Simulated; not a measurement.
# Monolayer CaI2 (1T type, a generated structure): simulated STM

Aim: relax monolayer CaI2 (1T type, a generated structure), then simulate its STM images at several biases.

Method: DFT PBE+D3(BJ), scalar-relativistic, plane waves, PAW.

### Step 1. Starting point

The structure is trigonal, space group P-3m1 (No. 164). Conventional cell: a = 4.268 Å, b = 4.268 Å, c = 23.620 Å, α = 90.00°, β = 90.00°, γ = 120.00°. Ca (site symmetry -3m) has 6 I at 3.06 Å as nearest neighbours. I (site symmetry 3m) is surrounded by 3 Ca at 3.06 Å.

Coordinates:

```xyz
3
Lattice="4.2681 0.0000 0.0000 -2.1341 3.6963 0.0000 0.0000 0.0000 23.6201" Properties=species:S:1:pos:R:3 pbc="T T T"
Ca    0.0000    0.0000   11.8100
I     0.0000    2.4642   13.6201
I     2.1341    1.2321   10.0000
```

Free-standing sheet.

### Step 2. Relaxing the sheet and its cell in the plane

Input file input.yaml:

```yaml
crystal:
  lattice:
    - [4.26813696, 0.0, 0.0]
    - [-2.13406848, 3.69631503, 0.0]
    - [0.0, 0.0, 23.6200675731]
  atoms:
    - { symbol: Ca, position: [0.0, 0.0, 0.5] }
    - { symbol: I, position: [0.33333333, 0.66666667, 0.5766311858] }
    - { symbol: I, position: [0.66666667, 0.33333333, 0.4233688142] }
basis:
  ecutwfc: 420.0
  fft_grid_basis: typed
kpoints:
  mp_grid: { grid: [9, 9, 1] }
hamiltonian:
  xc: pbe
  dispersion: d3bj
  pseudopotentials: { kind: paw }
scf:
  occupations: { method: gaussian, width: 0.05 }
output:
  forces: true
  eigenvalues: true
  stress: true
efield:
  axis: 3
  dipole_correction: true
  ramp_width: 0.04
relax:
  adjacent_minimum: "off"
  f_tol: 0.02
  max_steps: 60
  cell: { fix: [c, alpha, beta], stress_tol: 0.05 }
```

The run is started by

```
dft run input.yaml --threads 1 --pin off --max-ram 2211MiB --backend cpu --events-out ev --progress --plain --runs-dir out
```

Standard output:

```text
Warning: RAYON_NUM_THREADS=1 ignored (pool sized by the plan → 1); use --threads N
Engine: dft, aarch64-unknown-linux-gnu
Pseudopotentials: kind: paw
Pseudopotential: Ca, paw, valence charge 10, recommended cutoff 420 eV (normal), Ca.paw
Pseudopotential: I, paw, valence charge 17, recommended cutoff 420 eV (normal), I.paw
Functional definition: PBE
  parameter kappa = 0.804
  parameter beta = 0.06672455060314922
  exchange = pbe_x(kappa = kappa, mu = beta*pi^2/3)
  correlation = pbe_c(beta = beta)
Crystal: 3 atoms, lattice volume = 372.639 Å³
Basis set: ecut = 420 eV, 7261 PW (Γ), exchange–correlation on 60×60×320 points (8 copies of the dense FFT grid, shifted against one another)
Bands: 27, of which v1, the nominal top of the filled ones, is band 22 counted from 1 (21 counted from 0)
Symmetry: 6 space group operations
k-points: 12 of 81 (time reversal used)
Non-local potential: Ca, projectors of the file, l = 0: 3, l = 1: 2, l = 2: 2
Non-local potential: I, projectors of the file, l = 0: 2, l = 1: 2, l = 2: 2, l = 3: 2
PAW form: soft (Blöchl's): semilocal exchange-correlation on the pseudo side does not see the compensation charge
PAW one-centre angular grid: Ca, 110 points (default); XC on 64 Gauss nodes
PAW one-centre angular grid: I, 590 points (default); XC on 64 Gauss nodes
Initial density: superposition of atomic densities (neutral atoms: chi_scale 0, normalization atom), corrected by the library's trained network
Initial wavefunctions: pseudopotential atomic-orbital guess
Functional: x = pbe(κ = 0.804, μ = 0.2195149727645171), c = pbe(β = 0.06672455060314922)
SCF iter   1: F=—  HF=-16848.185558 eV  |F-HF|=—  |Δ(HF+E_count)|=         —  Δρ=4.47e-4  dr2=2.32e-3  ethr=1.77e-3  p=0.000 e·Å  D=7.64e-15 V/Å  ΔV_dip=-0.00 eV  dr2_dipole=5.12e-9  V_vac-E_F(+/−)=4.62/4.62 eV  ⟨swp⟩=15.4  Hψ=2515  notcnv=0
efield: sawtooth ramp at fractional position 0.9800 (placed from the atoms, in the widest stretch of the axis that holds none; the zero of the levels goes with the place), width 0.0400; the density the first Hamiltonian is built on has a dipole p = 0.000 e·Å; the dipole correction subtracts the counter field D = 7.64e-15 V/Å, which shifts the + side's vacuum level by -0.00 eV against the − side's; the planar-averaged density in the ramp window peaks in size at 9.6e-6 e/Å³
preconditioner: auto → Resta (q_TF=auto, 1.911 Å⁻¹)  ε∞=1.7  [insulator: Δε(μ)=3.517 eV  Ē_g=8.997 eV  σ=0.050 eV  W_gap=1.00  n_scr=56 (ndim 8)  ℏωp=7.7 eV  f_vac=0.689  D(μ)=0.00/eV (n_scr^D=0)  ε∞_Penn≈1.7  vacuum switching on, ρ_ref=5.9e-3 e/Å³]
SCF iter   2: F=—  HF=-16848.189132 eV  |F-HF|=—  |Δ(HF+E_count)|=   3.57e-3  Δρ=5.32e-4  dr2=4.94e-3  ethr=5.28e-6  p=0.000 e·Å  D=2.10e-5 V/Å  ΔV_dip=-0.00 eV  dr2_dipole=1.08e-8  V_vac-E_F(+/−)=4.68/4.68 eV  ⟨swp⟩=3.0  Hψ=763  notcnv=0  defer=10
SCF iter   3: F=—  HF=-16848.188342 eV  |F-HF|=—  |Δ(HF+E_count)|=   7.90e-4  Δρ=2.70e-4  dr2=9.51e-4  ethr=5.28e-6  p=0.000 e·Å  D=6.74e-6 V/Å  ΔV_dip=-0.00 eV  dr2_dipole=1.03e-9  V_vac-E_F(+/−)=4.66/4.66 eV  ⟨swp⟩=2.0  Hψ=384  notcnv=0  defer=10
SCF iter   4: F=—  HF=-16848.188575 eV  |F-HF|=—  |Δ(HF+E_count)|=   2.33e-4  Δρ=1.32e-4  dr2=2.55e-4  ethr=2.16e-6  p=0.000 e·Å  D=1.56e-6 V/Å  ΔV_dip=-0.00 eV  dr2_dipole=7.83e-11  V_vac-E_F(+/−)=4.65/4.65 eV  ⟨swp⟩=3.1  Hψ=711  notcnv=0  defer=10
SCF iter   5: F=—  HF=-16848.188520 eV  |F-HF|=—  |Δ(HF+E_count)|=   5.46e-5  Δρ=6.56e-5  dr2=9.19e-5  ethr=5.80e-7  p=-0.000 e·Å  D=-6.35e-6 V/Å  ΔV_dip=0.00 eV  dr2_dipole=1.06e-9  V_vac-E_F(+/−)=4.65/4.65 eV  ⟨swp⟩=2.0  Hψ=332  notcnv=0  defer=10
SCF iter   6: F=—  HF=-16848.188349 eV  |F-HF|=—  |Δ(HF+E_count)|=   1.71e-4  Δρ=2.03e-5  dr2=8.63e-6  ethr=2.09e-7  p=0.000 e·Å  D=7.62e-6 V/Å  ΔV_dip=-0.00 eV  dr2_dipole=1.65e-9  V_vac-E_F(+/−)=4.65/4.65 eV  ⟨swp⟩=2.0  Hψ=392  notcnv=0  defer=12
SCF iter   7: F=—  HF=-16848.188347 eV  |F-HF|=—  |Δ(HF+E_count)|=   1.86e-6  Δρ=8.19e-6  dr2=1.51e-6  ethr=1.96e-8  p=-0.000 e·Å  D=-1.31e-5 V/Å  ΔV_dip=0.00 eV  dr2_dipole=4.82e-9  V_vac-E_F(+/−)=4.66/4.66 eV  ⟨swp⟩=2.0  Hψ=377  notcnv=0  defer=12
SCF iter   8: F=—  HF=-16848.188347 eV  |F-HF|=—  |Δ(HF+E_count)|=   3.10e-7  Δρ=3.45e-6  dr2=2.78e-7  ethr=3.44e-9  p=0.000 e·Å  D=1.69e-5 V/Å  ΔV_dip=-0.00 eV  dr2_dipole=8.25e-9  V_vac-E_F(+/−)=4.66/4.66 eV  ⟨swp⟩=2.0  Hψ=381  notcnv=0  defer=12
SCF iter   9: F=-16848.188347 eV  HF=-16848.188347 eV  |F-HF|=1.65e-8  |Δ(HF+E_count)|=   6.60e-8  Δρ=9.30e-7  dr2=1.93e-8  ethr=2.27e-10  p=-0.000 e·Å  D=-7.53e-7 V/Å  ΔV_dip=0.00 eV  dr2_dipole=1.50e-11  V_vac-E_F(+/−)=4.66/4.66 eV  ⟨swp⟩=13.6  Hψ=1547  notcnv=0
SCF 1 converged in 9 iterations: F = -16848.188347 eV  dr2 = 1.93e-8
relax step   1: F+E_penalty+E_count = -16848.18834653 eV  Δ(F+E_penalty+E_count) = +0.000e0 eV  max|allowed force component| = 2.509e-1 eV/Å  Δτ_max = 0.0000 Å  P = +0.590 GPa  Ω = 372.639 Å³  fix = [c, alpha, beta]  reactions: c +0.389 GPa  (9 SCF iters, dr2 threshold 1.00e-7 eV, accepted)
Crystal: 3 atoms, lattice volume = 384.410 Å³
Basis set: ecut = 420 eV, 7525 PW (Γ), exchange–correlation on 60×60×320 points (8 copies of the dense FFT grid, shifted against one another)
Initial density: handed on by an earlier stage of this run
Initial wavefunctions: those handed on with the density
iter 1 solved again at ethr=6.41e-5 eV; its pass at ethr=3.10e-3 eV (dr2=2.82e-2 eV) is discarded
SCF iter   1: F=—  HF=-16848.236135 eV  |F-HF|=—  |Δ(HF+E_count)|=         —  Δρ=1.26e-3  dr2=2.89e-2  ethr=6.41e-5  p=-0.000 e·Å  D=-7.53e-7 V/Å  ΔV_dip=0.00 eV  dr2_dipole=2.72e-11  V_vac-E_F(+/−)=4.57/4.57 eV  ⟨swp⟩=2.0  Hψ=2204  notcnv=0
efield: sawtooth ramp at fractional position 0.9800 (handed on by an earlier solve), width 0.0400; the density the first Hamiltonian is built on has a dipole p = -0.000 e·Å; the dipole correction subtracts the counter field D = -7.53e-7 V/Å, which shifts the + side's vacuum level by +0.00 eV against the − side's; the planar-averaged density in the ramp window peaks in size at 5.4e-6 e/Å³
preconditioner: auto → Resta (q_TF=auto, 1.901 Å⁻¹)  ε∞=1.7  [insulator: Δε(μ)=3.686 eV  Ē_g=8.940 eV  σ=0.050 eV  W_gap=1.00  n_scr=56 (ndim 8)  ℏωp=7.6 eV  f_vac=0.687  D(μ)=0.00/eV (n_scr^D=0)  ε∞_Penn≈1.7  vacuum switching on, ρ_ref=5.8e-3 e/Å³]
SCF iter   2: F=—  HF=-16848.229648 eV  |F-HF|=—  |Δ(HF+E_count)|=   6.49e-3  Δρ=5.72e-4  dr2=2.59e-3  ethr=6.41e-5  p=0.000 e·Å  D=7.66e-7 V/Å  ΔV_dip=-0.00 eV  dr2_dipole=5.35e-12  V_vac-E_F(+/−)=4.73/4.73 eV  ⟨swp⟩=4.1  Hψ=658  notcnv=0
SCF iter   3: F=—  HF=-16848.229117 eV  |F-HF|=—  |Δ(HF+E_count)|=   5.31e-4  Δρ=2.53e-4  dr2=2.06e-4  ethr=5.88e-6  p=0.000 e·Å  D=2.40e-7 V/Å  ΔV_dip=-0.00 eV  dr2_dipole=1.57e-13  V_vac-E_F(+/−)=4.70/4.70 eV  ⟨swp⟩=3.0  Hψ=603  notcnv=0
SCF iter   4: F=—  HF=-16848.228988 eV  |F-HF|=—  |Δ(HF+E_count)|=   1.29e-4  Δρ=4.06e-5  dr2=6.89e-6  ethr=4.69e-7  p=0.000 e·Å  D=5.29e-7 V/Å  ΔV_dip=-0.00 eV  dr2_dipole=2.13e-12  V_vac-E_F(+/−)=4.71/4.71 eV  ⟨swp⟩=2.0  Hψ=391  notcnv=0
SCF iter   5: F=—  HF=-16848.228993 eV  |F-HF|=—  |Δ(HF+E_count)|=   4.54e-6  Δρ=1.05e-5  dr2=4.05e-7  ethr=1.57e-8  p=-0.000 e·Å  D=-1.35e-7 V/Å  ΔV_dip=0.00 eV  dr2_dipole=5.20e-12  V_vac-E_F(+/−)=4.71/4.71 eV  ⟨swp⟩=2.0  Hψ=420  notcnv=0
SCF iter   6: F=-16848.228993 eV  HF=-16848.228994 eV  |F-HF|=1.35e-8  |Δ(HF+E_count)|=   5.35e-7  Δρ=2.21e-6  dr2=2.82e-8  ethr=6.82e-10  p=0.000 e·Å  D=1.39e-6 V/Å  ΔV_dip=-0.00 eV  dr2_dipole=3.26e-11  V_vac-E_F(+/−)=4.70/4.71 eV  ⟨swp⟩=8.7  Hψ=1541  notcnv=0
the search or the solves at the SCF's close seem to have found levels that the self-consistency loop had missed (the run counts 1). By its estimate they hold under 1e-12 electrons; where the run keeps them, the occupations were computed again with them
SCF 2 converged in 6 iterations: F = -16848.228993 eV  dr2 = 2.82e-8
relax step   2: F+E_penalty+E_count = -16848.22899349 eV  Δ(F+E_penalty+E_count) = -4.065e-2 eV  max|allowed force component| = 5.470e-2 eV/Å  Δτ_max = 0.0419 Å  P = +0.122 GPa  Ω = 384.410 Å³  energy of the carried Pulay correction = -2.825e-4 eV  fix = [c, alpha, beta]  reactions: c -0.085 GPa  (6 SCF iters, dr2 threshold 3.00e-7 eV, accepted)
Crystal: 3 atoms, lattice volume = 397.122 Å³
Basis set: ecut = 420 eV, 7789 PW (Γ), exchange–correlation on 60×60×320 points (8 copies of the dense FFT grid, shifted against one another)
iter 1 solved again at ethr=3.72e-6 eV; its pass at ethr=3.10e-3 eV (dr2=1.64e-3 eV) is discarded
SCF iter   1: F=—  HF=-16848.243300 eV  |F-HF|=—  |Δ(HF+E_count)|=         —  Δρ=6.38e-4  dr2=1.97e-3  ethr=3.72e-6  p=0.000 e·Å  D=1.39e-6 V/Å  ΔV_dip=-0.00 eV  dr2_dipole=8.17e-11  V_vac-E_F(+/−)=4.66/4.66 eV  ⟨swp⟩=3.8  Hψ=2608  notcnv=0
efield: sawtooth ramp at fractional position 0.9800 (handed on by an earlier solve), width 0.0400; the density the first Hamiltonian is built on has a dipole p = 0.000 e·Å; the dipole correction subtracts the counter field D = 1.39e-6 V/Å, which shifts the + side's vacuum level by -0.00 eV against the − side's; the planar-averaged density in the ramp window peaks in size at 9.4e-6 e/Å³
preconditioner: auto → Resta (q_TF=auto, 1.891 Å⁻¹)  ε∞=1.7  [insulator: Δε(μ)=3.742 eV  Ē_g=8.818 eV  σ=0.050 eV  W_gap=1.00  n_scr=56 (ndim 8)  ℏωp=7.5 eV  f_vac=0.692  D(μ)=0.00/eV (n_scr^D=0)  ε∞_Penn≈1.7  vacuum switching on, ρ_ref=5.6e-3 e/Å³]
SCF iter   2: F=—  HF=-16848.243046 eV  |F-HF|=—  |Δ(HF+E_count)|=   2.54e-4  Δρ=3.56e-4  dr2=5.08e-4  ethr=3.72e-6  p=-0.000 e·Å  D=-1.19e-6 V/Å  ΔV_dip=0.00 eV  dr2_dipole=1.71e-11  V_vac-E_F(+/−)=4.71/4.71 eV  ⟨swp⟩=2.0  Hψ=395  notcnv=0
SCF iter   3: F=—  HF=-16848.243071 eV  |F-HF|=—  |Δ(HF+E_count)|=   2.50e-5  Δρ=1.26e-4  dr2=1.30e-4  ethr=1.15e-6  p=0.000 e·Å  D=1.02e-6 V/Å  ΔV_dip=-0.00 eV  dr2_dipole=5.61e-11  V_vac-E_F(+/−)=4.71/4.71 eV  ⟨swp⟩=3.0  Hψ=599  notcnv=0
SCF iter   4: F=—  HF=-16848.242910 eV  |F-HF|=—  |Δ(HF+E_count)|=   1.61e-4  Δρ=2.39e-5  dr2=2.36e-6  ethr=2.96e-7  p=-0.000 e·Å  D=-1.04e-6 V/Å  ΔV_dip=0.00 eV  dr2_dipole=1.12e-11  V_vac-E_F(+/−)=4.73/4.73 eV  ⟨swp⟩=2.2  Hψ=450  notcnv=0
SCF iter   5: F=-16848.242913 eV  HF=-16848.242913 eV  |F-HF|=2.25e-7  |Δ(HF+E_count)|=   2.61e-6  Δρ=7.21e-6  dr2=1.36e-7  ethr=4.25e-10  p=0.000 e·Å  D=5.18e-7 V/Å  ΔV_dip=-0.00 eV  dr2_dipole=2.11e-11  V_vac-E_F(+/−)=4.73/4.73 eV  ⟨swp⟩=7.7  Hψ=1795  notcnv=0
SCF 3 converged in 5 iterations: F = -16848.242913 eV  dr2 = 1.36e-7
relax step   3: F+E_penalty+E_count = -16848.24291314 eV  Δ(F+E_penalty+E_count) = -1.392e-2 eV  max|allowed force component| = 2.910e-2 eV/Å  Δτ_max = 0.0386 Å  P = +0.023 GPa  Ω = 397.122 Å³  energy of the carried Pulay correction = -5.779e-4 eV  fix = [c, alpha, beta]  reactions: c -0.043 GPa  (5 SCF iters, dr2 threshold 1.87e-7 eV, accepted)
[... 11 lines left out ...]
relax step   4: F+E_penalty+E_count = -16848.24447294 eV  Δ(F+E_penalty+E_count) = -1.560e-3 eV  max|allowed force component| = 1.270e-3 eV/Å  Δτ_max = 0.0204 Å  P = +0.006 GPa  Ω = 402.237 Å³  energy of the carried Pulay correction = -6.940e-4 eV  fix = [c, alpha, beta]  reactions: c -0.002 GPa  (5 SCF iters, dr2 threshold 5.29e-8 eV, accepted)
Initial wavefunctions: pseudopotential atomic-orbital guess (no wavefunctions were taken with the density)
iter 1 solved again at ethr=2.12e-5 eV; its pass at ethr=3.10e-3 eV (dr2=9.33e-3 eV) is discarded
SCF iter   1: F=—  HF=-16848.211822 eV  |F-HF|=—  |Δ(HF+E_count)|=         —  Δρ=4.94e-4  dr2=3.86e-5  ethr=2.12e-5  p=0.000 e·Å  D=9.37e-7 V/Å  ΔV_dip=-0.00 eV  dr2_dipole=2.88e-11  V_vac-E_F(+/−)=4.73/4.73 eV  ⟨swp⟩=3.6  Hψ=3274  notcnv=0
efield: sawtooth ramp at fractional position 0.9800 (handed on by an earlier solve), width 0.0400; the density the first Hamiltonian is built on has a dipole p = 0.000 e·Å; the dipole correction subtracts the counter field D = 9.37e-7 V/Å, which shifts the + side's vacuum level by -0.00 eV against the − side's; the planar-averaged density in the ramp window peaks in size at 9.3e-6 e/Å³
eigensolver tolerance schedule: the retry pair's looser diagonalisation over-reported the residual by 240.46 of it (diagonalisation noise at an unbounded share of the residual, at the tolerance the schedule requests for it); recorded, not acted on — ethr = c·dr2/N_el stays at c = 1.0e-1
preconditioner: auto → Resta (q_TF=auto, 1.887 Å⁻¹)  ε∞=1.7  [insulator: Δε(μ)=3.795 eV  Ē_g=8.788 eV  σ=0.050 eV  W_gap=1.00  n_scr=56 (ndim 8)  ℏωp=7.4 eV  f_vac=0.693  D(μ)=0.00/eV (n_scr^D=0)  ε∞_Penn≈1.7  vacuum switching on, ρ_ref=5.6e-3 e/Å³]
SCF iter   2: F=—  HF=-16848.233809 eV  |F-HF|=—  |Δ(HF+E_count)|=   2.20e-2  Δρ=2.48e-4  dr2=1.15e-5  ethr=8.78e-8  p=-0.000 e·Å  D=-6.07e-7 V/Å  ΔV_dip=0.00 eV  dr2_dipole=3.85e-12  V_vac-E_F(+/−)=4.74/4.74 eV  ⟨swp⟩=3.0  Hψ=531  notcnv=0
SCF iter   3: F=—  HF=-16848.241711 eV  |F-HF|=—  |Δ(HF+E_count)|=   7.90e-3  Δρ=1.18e-4  dr2=2.31e-6  ethr=2.62e-8  p=-0.000 e·Å  D=-3.11e-8 V/Å  ΔV_dip=0.00 eV  dr2_dipole=9.55e-13  V_vac-E_F(+/−)=4.74/4.74 eV  ⟨swp⟩=3.0  Hψ=479  notcnv=0
SCF iter   4: F=—  HF=-16848.244676 eV  |F-HF|=—  |Δ(HF+E_count)|=   2.96e-3  Δρ=3.53e-5  dr2=4.92e-7  ethr=5.26e-9  p=-0.000 e·Å  D=-4.39e-7 V/Å  ΔV_dip=0.00 eV  dr2_dipole=1.72e-12  V_vac-E_F(+/−)=4.74/4.74 eV  ⟨swp⟩=3.1  Hψ=569  notcnv=0
SCF iter   5: F=—  HF=-16848.245074 eV  |F-HF|=—  |Δ(HF+E_count)|=   3.98e-4  Δρ=2.22e-6  dr2=1.21e-8  ethr=1.12e-9  p=0.000 e·Å  D=2.89e-7 V/Å  ΔV_dip=-0.00 eV  dr2_dipole=5.86e-12  V_vac-E_F(+/−)=4.73/4.73 eV  ⟨swp⟩=3.1  Hψ=491  notcnv=0
SCF iter   6: F=—  HF=-16848.245076 eV  |F-HF|=—  |Δ(HF+E_count)|=   2.09e-6  Δρ=4.07e-7  dr2=1.71e-9  ethr=2.75e-11  p=-0.000 e·Å  D=-7.39e-7 V/Å  ΔV_dip=0.00 eV  dr2_dipole=9.29e-12  V_vac-E_F(+/−)=4.73/4.73 eV  ⟨swp⟩=2.2  Hψ=590  notcnv=0
SCF iter   7: F=—  HF=-16848.245076 eV  |F-HF|=—  |Δ(HF+E_count)|=   6.81e-8  Δρ=1.33e-7  dr2=2.40e-10  ethr=3.89e-12  p=0.000 e·Å  D=1.14e-6 V/Å  ΔV_dip=-0.00 eV  dr2_dipole=4.38e-11  V_vac-E_F(+/−)=4.73/4.73 eV  ⟨swp⟩=2.0  Hψ=404  notcnv=0
SCF iter   8: F=—  HF=-16848.245076 eV  |F-HF|=—  |Δ(HF+E_count)|=  5.46e-10  Δρ=6.91e-8  dr2=9.41e-11  ethr=1.00e-12  p=-0.000 e·Å  D=-1.07e-6 V/Å  ΔV_dip=0.00 eV  dr2_dipole=2.28e-11  V_vac-E_F(+/−)=4.73/4.73 eV  ⟨swp⟩=2.0  Hψ=396  notcnv=0
SCF iter   9: F=-16848.245076 eV  HF=-16848.245076 eV  |F-HF|=3.42e-10  |Δ(HF+E_count)|=   1.28e-9  Δρ=1.69e-8  dr2=3.74e-12  ethr=1.00e-12  p=-0.000 e·Å  D=-2.61e-7 V/Å  ΔV_dip=0.00 eV  dr2_dipole=3.60e-13  V_vac-E_F(+/−)=4.73/4.73 eV  ⟨swp⟩=7.6  Hψ=1802  notcnv=0
SCF 5 converged in 9 iterations: F = -16848.245076 eV  dr2 = 3.74e-12
relax step   5: F+E_penalty+E_count = -16848.24507631 eV  Δ(F+E_penalty+E_count) = -6.034e-4 eV  max|allowed force component| = 1.312e-3 eV/Å  Δτ_max = 0.0000 Å  P = +0.006 GPa  Ω = 402.237 Å³  fix = [c, alpha, beta]  reactions: c -0.003 GPa  stress off target by 9.81e-3 GPa on what of the cell is left free  SCF on the basis re-selected at this cell (its energy is not comparable with the rows above)  (9 SCF iters)
basis re-selected at this cell: Δ(F+E_penalty+E_count) = -6.034e-4 eV, ΔP = -0.001 GPa vs the last step (what re-selecting the basis moved, of the pressure what is left beyond the Pulay correction that the steps carried, after the strain that the cell walked since its last selection, with what the two solves' SCF thresholds leave and, on support functions, any second-order correction that the steps lacked; it is no measure of the basis error at this ecutwfc). This SCF's stress stands 9.81e-3 GPa from its target on what of the cell is left free (relax.cell.stress_tol is 5.00e-2 GPa) and its largest allowed force component is 1.31e-3 eV/Å (relax.f_tol is 2.00e-2 eV/Å): within both
SCF converged after 9 iterations
Free energy (F): -16848.245076 eV
Harris-Foulkes:  -16848.245076 eV  (|F-HF|=3.42e-10)
Internal energy: -16848.245076 eV  (E = F + TS)
E sigma→0 (E₀):  -16848.245076 eV
Fermi energy:    -1.546438 eV
Dipole field:    D = 0.000000 V/Å  (p = 0.000001 e·Å, saw-weighted, corrected)
Work function:   Φ+ = 4.7341 eV   Φ− = 4.7341 eV
Levels:          The Fermi level and band energies are counted from a zero that moves with the ramp; work functions are not
--- Per-component energies (eV) ---
  E_band       = -1275.516753
  E_kinetic    = 655.318381
  E_local      = -28073.355666  (includes V_loc(G=0)·N_el)
  E_nonlocal   = -117.103922
  E_hartree    = 13794.021647
  E_xc         = -393.568308
  E_vxc        = -428.605384  (∫ρ·V_xc dr)
  E_paw        = -10492.078079  (= ΣΔE_a)
  E_vpaw       = -899.813259  (= ΣTr[D̂ρ^β])
  E_aug_tail   = -0.000032  (compensation charges beyond the density's cutoff)
  E_efield     = 0.000000  (sawtooth field / dipole correction)
  E_vefield    = -0.000000  (∫n·V_field dr)
  E_ewald      = 7779.165203
  E_disp       = -0.644300  (pairwise vdW)
  E_smearing   = -0.000000  (= −TS)
  E_closure    = -0.000000  (closes the sum)
  Σ components = -16848.245076   (vs F -16848.245076, Δ=0.00e0)
--- Forces (eV/Å), atoms counted from 1 ---
  atom   1  Ca     0.00000000     0.00000000     0.00000574
  atom   2  I      0.00000000    -0.00000000    -0.00131166
  atom   3  I      0.00000000     0.00000000     0.00130574
  max |Σ_I F_I| component: 1.80e-7 eV/Å
--- Stress (GPa, compression-positive) ---
        0.009808      -0.000000      -0.000000
       -0.000000       0.009808       0.000000
        0.000000       0.000000      -0.003043
  P = ⅓ Tr σ = 0.0055 GPa (0.055 kbar)
--- Band table (eV; the first three rows and the last of 12) ---
  k-point 0: bands = ["-46.6614", "-46.6614", "-46.6613", "-46.6613", "-46.6574", "-46.6574", "-46.6572", "-46.6572", "-46.6554", "-46.6554", "-43.0718", "-24.0963", "-24.0695", "-24.0695", "-14.6450", "-14.3287", "-5.5031", "-4.0768", "-4.0768", "-3.9122", "-3.4422", "-3.4422", "1.1106", "1.1883", "1.1883", "1.4593", "2.0959"]
  k-point 1: bands = ["-46.6614", "-46.6614", "-46.6613", "-46.6613", "-46.6574", "-46.6573", "-46.6572", "-46.6572", "-46.6554", "-46.6553", "-43.0716", "-24.0948", "-24.0747", "-24.0705", "-14.6051", "-14.3176", "-5.4413", "-4.3721", "-4.0923", "-3.7808", "-3.7646", "-3.5258", "1.0345", "1.3206", "1.3519", "1.6746", "1.9259"]
  k-point 2: bands = ["-46.6615", "-46.6613", "-46.6613", "-46.6612", "-46.6574", "-46.6573", "-46.6572", "-46.6571", "-46.6554", "-46.6553", "-43.0709", "-24.0914", "-24.0873", "-24.0731", "-14.5009", "-14.2894", "-5.3133", "-4.7906", "-4.3587", "-4.1296", "-3.7902", "-3.7222", "0.7573", "1.5745", "1.6315", "1.9127", "2.3757"]
  k-point 11: bands = ["-46.6616", "-46.6612", "-46.6612", "-46.6612", "-46.6574", "-46.6573", "-46.6573", "-46.6571", "-46.6552", "-46.6552", "-43.0692", "-24.0994", "-24.0994", "-24.0813", "-14.2264", "-14.2264", "-5.2882", "-5.1171", "-5.1171", "-4.5866", "-4.2385", "-4.2385", "1.5128", "1.6347", "1.6347", "2.5665", "2.5665"]
--- Relaxed structure (4 steps of the walk, 4 accepted, 1 SCFs on fresh bases) ---
  F+E_penalty+E_count = -16848.24507631 eV   max|allowed force component| = 1.312e-3 eV/Å   (the final SCF, on the basis selected at the relaxed cell)
  cell:  # Å, volume = 402.2365 Å³
    - [4.434400068789286, 1.2305942280679049e-17, -8.42201004330463e-128]
    - [-2.217200034394643, 3.8403031101149847, 1.955628970246485e-127]
    - [-4.66077935879934e-127, 9.805892028736302e-127, 23.6200675731]
  atoms:
    - { symbol: Ca, position: [-4.464294482495295e-34, -5.6446057446477905e-34, 0.49999997940922675] }
    - { symbol: I, position: [0.33333333333333326, 0.6666666666666665, 0.5759057732355121] }
    - { symbol: I, position: [0.6666666666666666, 0.33333333333333326, 0.42409424735526097] }
```

Run time: 2.1 min. Hardware: 1 thread of Arm Neoverse N1, shared host; peak memory 0.51 GiB.

Relaxation path:

```csv
step,E - E(step 1) (eV/cell),largest force component (eV/Å)
1,0.0000,0.2509
2,-0.0406,0.0547
3,-0.0546,0.0291
4,-0.0561,0.0013
5,-0.0567,0.0013
```

Step 1 is the start. Step 5 repeats the geometry before it on a plane-wave basis chosen anew for that cell, so its energy need not be comparable with the rows above.

|  | before | after | change |
| --- | --- | --- | --- |
| a (Å) | 4.268 | 4.434 | +3.9 % |
| b (Å) | 4.268 | 4.434 | +3.9 % |
| γ (°) | 120.00 | 120.00 | -0.0 % |
| thickness between outer atoms (Å) | 3.620 | 3.586 | -0.9 % |

A dipole layer in the vacuum cancels the field that periodic copies would set up if the slab's two faces differ.

Read from this run: gap on the mesh 3.79 eV.

### Step 3. The cell for the images

Clean surface before relaxation. Layers, bottom to top:

```csv
plane,atoms per cell,height over the lowest (Å)
1,I,0.00
2,Ca,1.79
3,I,3.59
```

(Continued in part 2 of 3.)
